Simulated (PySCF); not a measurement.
**One shape, several levels: InH3 (SMILES [InH3])**

Aim: a comparison of 3 runs (MP2/LANL2DZ, CISD/LANL2DZ, FCI/LANL2DZ) of InH3. Input form: a Python script.

The calculation is run with PySCF 2.14.0.

7 further runs of the same task are left out: 7 set aside as unsound or not needed.

### 1 Starting point

InH3 has 4 atoms, charge 0, and is taken as a singlet. SMILES: `[InH3]`. One bond was lengthened or shortened from a relaxed shape.

Bond lengths: In1–H2 1.724 Å, In1–H3 1.724 Å, In1–H4 2.069 Å. Angles: H2–In1–H3 120.0°, H2–In1–H4 120.0°, H3–In1–H4 120.0°.

### 2 A single-point energy at MP2/LANL2DZ (core potential) (run 1)

job.py

```python
from pyscf import gto, mp

system = gto.M(
    atom='''
In  -0.127693   0.272707  -0.131732
H    0.273907   1.803807   0.551568
H   -1.237193   0.180507  -1.448032
H    0.721800  -1.454000   0.628000
''',
    max_memory=1860,
    verbose=3,
    spin=0,
    ecp={'In': 'lanl2dz'},
    basis='lanl2dz',
)

hf = system.RHF()
hf.conv_tol = 1e-10
hf.kernel()
if not hf.converged:
    hf = hf.newton().run(hf.mo_coeff, hf.mo_occ)

pt = mp.MP2(hf).run()
energy = pt.e_tot
print('E(%s) = %.9f' % ('MP2', energy))
```

On the command line:

```
$ OMP_NUM_THREADS=1 python job.py
```

The log of the run:

```text
converged SCF energy = -3.45964137709173
E(RMP2) = -3.50147466933885  E_corr = -0.0418332922471229
E(SCS-RMP2) = -3.50893429201459  E_corr = -0.0492929149228633
E(MP2) = -3.501474669
```

Run time: 0.82 s. Hardware: 1 thread of Intel Xeon Platinum 8259CL at 2.50GHz (Skylake/Cascade Lake), shared host; peak memory 0.12 GiB.

### 3 A single-point energy at CISD/LANL2DZ (core potential) (run 2)

calc.py

```python
from pyscf import gto, scf, ci

molecule = gto.M(
    atom='''
In    -0.241305     0.515342    -0.248937
H      0.517609     3.408701     1.042312
H     -2.337956     0.341109    -2.736384
H      1.364004    -2.747662     1.186748
''',
    max_memory=1860,
    basis='lanl2dz',
    ecp={'In': 'lanl2dz'},
    unit='bohr',
    charge=0,
    verbose=3,
    spin=0,
)

mf = scf.RHF(molecule)
mf.conv_tol = 1e-10
mf.kernel()
if not mf.converged:
    mf = mf.newton().run(mf.mo_coeff, mf.mo_occ)

cisd = ci.CISD(mf)
cisd.kernel()
energy = cisd.e_tot
print('E(%s) = %.9f' % ('CISD', energy))
```

On the command line:

```
$ OMP_NUM_THREADS=1 python calc.py
```

The log of the run:

```text
converged SCF energy = -3.45964136042573
E(RCISD) = -3.519860203709475  E_corr = -0.06021884328374764
E(CISD) = -3.519860204
```

Wall time 0.83 s (1 thread of Intel Xeon Platinum 8259CL at 2.50GHz (Skylake/Cascade Lake), shared host); peak memory 0.12 GiB.

### 4 The energy at FCI/LANL2DZ (core potential) (run 3)

input.py

```python
from pyscf import gto, scf, mcscf
from pyscf import fci

molecule = gto.M(
    atom='''
In    -0.127693     0.272707    -0.131732
H      0.273907     1.803807     0.551568
H     -1.237193     0.180507    -1.448032
H      0.721800    -1.454000     0.628000
''',
    ecp={'In': 'lanl2dz'},
    verbose=3,
    max_memory=1860,
    basis='lanl2dz',
    charge=0,
)

mf = scf.RHF(molecule)
mf.conv_tol = 1e-10
mf.kernel()
if not mf.converged:
    mf = mf.newton().run(mf.mo_coeff, mf.mo_occ)

cas = mcscf.CASCI(mf, mf.mo_coeff.shape[-1] - 0, (molecule.nelec[0] - 0, molecule.nelec[1] - 0))  # full CI above the frozen core
cas.fcisolver = fci.direct_spin0.FCI(molecule)  # even spin states alone
cas.kernel()
print('<S^2> = %.4f' % cas.fcisolver.spin_square(cas.ci, cas.ncas, cas.nelecas)[0])
energy = cas.e_tot
print('Final energy', energy)
```

On the command line:

```
$ OMP_NUM_THREADS=1 python input.py
```

The log of the run:

```text
converged SCF energy = -3.45964137709173
CASCI E = -3.52306239297726  E(CI) = -6.63101076166619  S^2 = 0.0000000
<S^2> = 0.0000
Final energy -3.5230623929772555
```

It took 1.9 s on 1 thread of Intel Xeon Platinum 8259CL at 2.50GHz (Skylake/Cascade Lake), shared host; peak memory 0.14 GiB.

### 5 Overview of the runs

| run | level | energy (Eh) | dipole moment (D) of the reference | HOMO energy (eV) | LUMO energy (eV) | wall time |
| --- | --- | --- | --- | --- | --- | --- |
| 1 | MP2/LANL2DZ (core potential) | -3.501475 | 0.71 | -10.32 | 0.42 | 0.82 s |
| 2 | CISD/LANL2DZ (core potential) | -3.519860 | 0.71 | -10.32 | 0.42 | 0.83 s |
| 3 | FCI/LANL2DZ (core potential) | -3.523062 | 0.71 | -10.32 | 0.42 | 1.9 s |

### 6 What came out

| quantity | value |
| --- | --- |
| run 3: total energy | -3.52306 Eh |
| run 3: dipole moment (Hartree–Fock density) | 0.71 D |
| run 3: HOMO energy (Hartree–Fock orbitals) | -10.32 eV |
| run 3: LUMO energy (Hartree–Fock orbitals) | 0.42 eV |
| run 3: HOMO–LUMO gap (Hartree–Fock orbitals) | 10.74 eV |
| run 3: correlation energy | -63.4 mEh |

What this shows: Against full CI in this basis: MP2 +21.6 mEh; CISD +3.2 mEh. All runs together took 3.5 s, the longest 1.9 s.
